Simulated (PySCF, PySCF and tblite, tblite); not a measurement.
# C₆H₉N: a scan of pyramidal angle, part 4 of 4

PySCF and tblite. Atoms count from 0. The steps go on from the part before.

### 18 Couplings, coordinate held at -22: B3LYP/pcJ-1+6-31G*

The job: settings as JSON, then the geometry in Å.

```
{"job": {"kind": "j", "xc": "B3LYP", "basis": {"default": "6-31G*", "H": "pcJ-1", "N": "pcJ-1"}, "nuclei": ["H", "N"], "every": 2, "pop": false}, "charge": 0, "multiplicity": 1}
C      2.950179     0.232062    -0.722936
C      2.042495    -0.678629    -0.363037
C      0.664122    -0.406020    -0.158659
C     -0.446809    -1.098961     0.208886
N     -1.264206     0.009899     0.312581
C     -2.667400     0.162051     0.095521
C     -0.173546     0.862762    -0.169964
H      2.680362     1.263630    -0.874846
H      3.983154    -0.025570    -0.874314
H      2.334600    -1.712437    -0.222012
H     -0.711198    -2.117782     0.423016
H     -2.990461     1.122660     0.500559
H     -2.944920     0.122963    -0.968952
H     -3.194620    -0.636371     0.617572
H     -0.355988     1.291872    -1.155301
H      0.106426     1.643360     0.536909
```

What it wrote:

```text
coarse grid: 13160 points
cycle   1  E = -288.7046901499  dE =  1.057e+00  |g| = 4.557e-01  |ddm| = 3.617e+00
cycle   2  E = -288.6552940798  dE =  4.940e-02  |g| = 6.116e-01  |ddm| = 1.219e+00
cycle   3  E = -288.7559003933  dE = -1.006e-01  |g| = 1.966e-01  |ddm| = 8.475e-01
cycle   4  E = -288.7662370151  dE = -1.034e-02  |g| = 4.042e-02  |ddm| = 2.423e-01
cycle   5  E = -288.7665368300  dE = -2.998e-04  |g| = 1.995e-02  |ddm| = 4.854e-02
cycle   6  E = -288.7666202474  dE = -8.342e-05  |g| = 3.340e-03  |ddm| = 1.619e-02
cycle   7  E = -288.7666225072  dE = -2.260e-06  |g| = 6.643e-04  |ddm| = 3.250e-03
final grid: 126592 points
cycle   8  E = -288.7264610654  dE = -4.514e-05  |g| = 6.473e-03  |ddm| = 2.728e-02
cycle   9  E = -288.7264598323  dE =  1.233e-06  |g| = 6.845e-03  |ddm| = 1.353e-02
cycle  10  E = -288.7264722761  dE = -1.244e-05  |g| = 7.984e-04  |ddm| = 7.118e-03
cycle  11  E = -288.7264723995  dE = -1.234e-07  |g| = 3.454e-04  |ddm| = 9.691e-04
cycle  12  E = -288.7264724276  dE = -2.802e-08  |g| = 9.160e-05  |ddm| = 3.721e-04
cycle  13  E = -288.7264724296  dE = -2.076e-09  |g| = 1.980e-05  |ddm| = 1.035e-04
cycle  14  E = -288.7264724297  dE = -8.617e-11  |g| = 6.754e-06  |ddm| = 2.162e-05
converged SCF energy = -288.7264724297

Indirect spin-spin couplings (Hz)
  i      j    bonds     total        FC       PSO       DSO        SD
  4 N    7 H    5      1.032     0.975    -0.026     0.061     0.022
  4 N    8 H    5      1.003     1.023    -0.115     0.116    -0.021
  4 N   10 H    2     -4.295    -4.642     0.232     0.148    -0.032
  4 N   11 H    2     -0.789    -0.715    -0.050     0.019    -0.042
  4 N   12 H    2      1.702     1.786    -0.151     0.056     0.011
  4 N   13 H    2     -0.033     0.107    -0.110     0.021    -0.050
  4 N   14 H    2      0.926     1.228    -0.305     0.047    -0.044
  4 N   15 H    2      0.104     0.233    -0.137     0.031    -0.023
  7 H    8 H    2     -0.263     0.378     2.919    -3.560         -
  7 H    9 H    3     16.561    18.127     1.715    -3.281         -
  7 H   10 H    5      0.718     1.156     0.839    -1.277         -
  7 H   11 H    7     -0.207    -0.127     0.289    -0.370         -
  7 H   12 H    7     -1.361    -1.265     0.270    -0.366         -
  7 H   13 H    7     -0.385    -0.191     0.562    -0.756         -
  7 H   14 H    5      0.975     0.694    -0.684     0.965         -
  7 H   15 H    5      0.913     0.579    -0.793     1.127         -
  8 H    9 H    3     11.888    12.372     0.213    -0.697         -
  8 H   10 H    5      0.810     1.147     0.692    -1.030         -
  8 H   11 H    7     -0.322    -0.103     0.539    -0.758         -
  8 H   12 H    7     -1.547    -1.332     0.474    -0.688         -
  8 H   13 H    7     -0.434    -0.198     0.561    -0.797         -
  8 H   14 H    5      0.310     0.678     0.618    -0.986         -
  8 H   15 H    5      0.206     0.560     0.593    -0.947         -
  9 H   10 H    4     -0.278    -0.329    -0.183     0.235         -
  9 H   11 H    6     -0.198     0.067     0.760    -1.024         -
  9 H   12 H    6      0.300     0.512     0.546    -0.759         -
  9 H   14 H    4     -1.522    -0.982     1.016    -1.556         -
  9 H   15 H    4     -1.467    -0.933     0.997    -1.530         -
 10 H   11 H    4     -0.823    -0.392     1.330    -1.761         -
 10 H   12 H    4      0.596     0.803     0.615    -0.821         -
 10 H   13 H    4      0.296     0.141    -0.366     0.521         -
 10 H   14 H    4     -2.415    -1.681     1.506    -2.241         -
 10 H   15 H    4     -0.923    -0.181     1.595    -2.336         -
 11 H   12 H    2    -10.863   -10.225     1.894    -2.532         -
 11 H   13 H    2    -15.505   -14.804     1.942    -2.643         -
 12 H   13 H    2    -12.919   -12.280     1.890    -2.529         -
 12 H   14 H    4      0.289     0.071    -0.543     0.761         -
 12 H   15 H    4     -0.334     0.018     1.088    -1.439         -
 13 H   14 H    4     -1.042    -0.619     1.331    -1.753         -
 13 H   15 H    4     -0.729    -0.372     1.282    -1.639         -
 14 H   15 H    2    -12.575   -12.093     1.795    -2.278         -
```

It took 34 s on 1 thread of Arm Neoverse V1, shared host; peak memory 0.87 GiB.

In short: HOMO -4.63 eV, LUMO -0.20 eV; dipole 1.78 D.

### 19 The scan in numbers

The job: settings as JSON, then the geometry in Å.

```
{"job": {"smiles": "C=CC1=CN(C)C1", "charge": 0, "mult": 1, "motion": "pyramidal angle", "what": "nitrogen in a small ring", "atoms": [4], "drives": [{"terms": [["t", [6, 3, 5, 4], 0.3333333333333333], ["t", [3, 5, 6, 4], 0.3333333333333333], ["t", [5, 6, 3, 4], 0.3333333333333333]], "values": [-1.3, -1, -0.7, -0.35, 0, 0.35, 0.7, 1, 1.3], "scaled": true}], "study": "scan", "seed": 427, "jobs": [{"kind": "nmr", "xc": "PBE0", "basis": "pcSseg-1", "every": 1}, {"kind": "j", "xc": "B3LYP", "basis": {"default": "6-31G*", "H": "pcJ-1", "N": "pcJ-1"}, "nuclei": ["H", "N"], "every": 2}], "xc": "PBE0", "basis": "pcSseg-1", "kind": "scan"}, "charge": 0, "multiplicity": 1}
C      2.916349     0.223885    -0.762376
C      2.014559    -0.686624    -0.391165
C      0.646226    -0.401168    -0.126288
C     -0.451521    -1.084588     0.281576
N     -1.257243     0.038332     0.459197
C     -2.630316     0.151292     0.055257
C     -0.174323     0.873937    -0.093710
H      2.652268     1.262274    -0.872416
H      3.939749    -0.038895    -0.963415
H      2.298903    -1.726719    -0.287432
H     -0.715385    -2.103372     0.496941
H     -3.016758     1.118374     0.378861
H     -2.765902     0.064607    -1.032211
H     -3.204717    -0.637588     0.540290
H     -0.409807     1.297977    -1.069745
H      0.150321     1.657220     0.590628
```

What it wrote:

```text
coordinate    xTB      DFT (kcal/mol)
    38.10    0.896    0.010
    30.60    0.008    0.106
    21.90    0.540    1.469
    11.20    1.554    3.111
    -0.00    2.055    3.893
   -11.20    1.554    3.065
   -22.00    0.532    1.407
   -30.60    0.000    0.055
   -38.10    0.893    0.000
```

Shieldings (ppm) of atoms that vary much, hydrogens weighed ten times:

```csv
coordinate (°),DFT energy (kcal/mol),H12,H11,H15,H14,C0
38.1,0.01,28.98,29.63,28.55,27.42,74.2
30.6,0.11,28.89,29.21,28.29,27.54,77.9
21.9,1.47,28.71,28.81,28.05,27.61,81.4
11.2,3.11,28.55,28.48,27.82,27.68,84.3
0.0,3.89,28.33,28.46,27.73,27.71,85.4
-11.2,3.06,28.48,28.62,27.69,27.80,84.1
-22.0,1.41,28.80,28.78,27.64,28.02,81.2
-30.6,0.06,29.20,28.91,27.55,28.28,77.8
-38.1,0.00,29.63,28.98,27.42,28.55,74.2
```

Couplings (Hz) that vary most:

```csv
coordinate (°),N4–H12,N4–H11,H11–H13,H12–H13,N4–H13,N4–H14
38.1,-2.7,0.5,-12.2,-15.0,-1.5,-1.4
21.9,-1.1,1.7,-13.3,-15.4,0.3,0.1
0.0,0.5,0.8,-15.4,-14.3,1.4,1.3
-22.0,1.7,-0.8,-15.5,-12.9,0.0,0.9
-38.1,0.5,-2.6,-15.1,-12.2,-1.5,-0.1
```

### 20 Results

The summary covers parts 1 to 4.

| quantity | value |
| --- | --- |
| energy range along the scan | DFT 3.89, xTB 2.06 kcal/mol |
| range of σ(H12) | 28.33 to 29.63 ppm |

What this shows: The coupling N4–H12 swings from -2.7 to 1.7 Hz along the coordinate. The DFT energy changes by 3.89 kcal/mol over the points computed, against kT of 0.59 kcal/mol at 298 K.
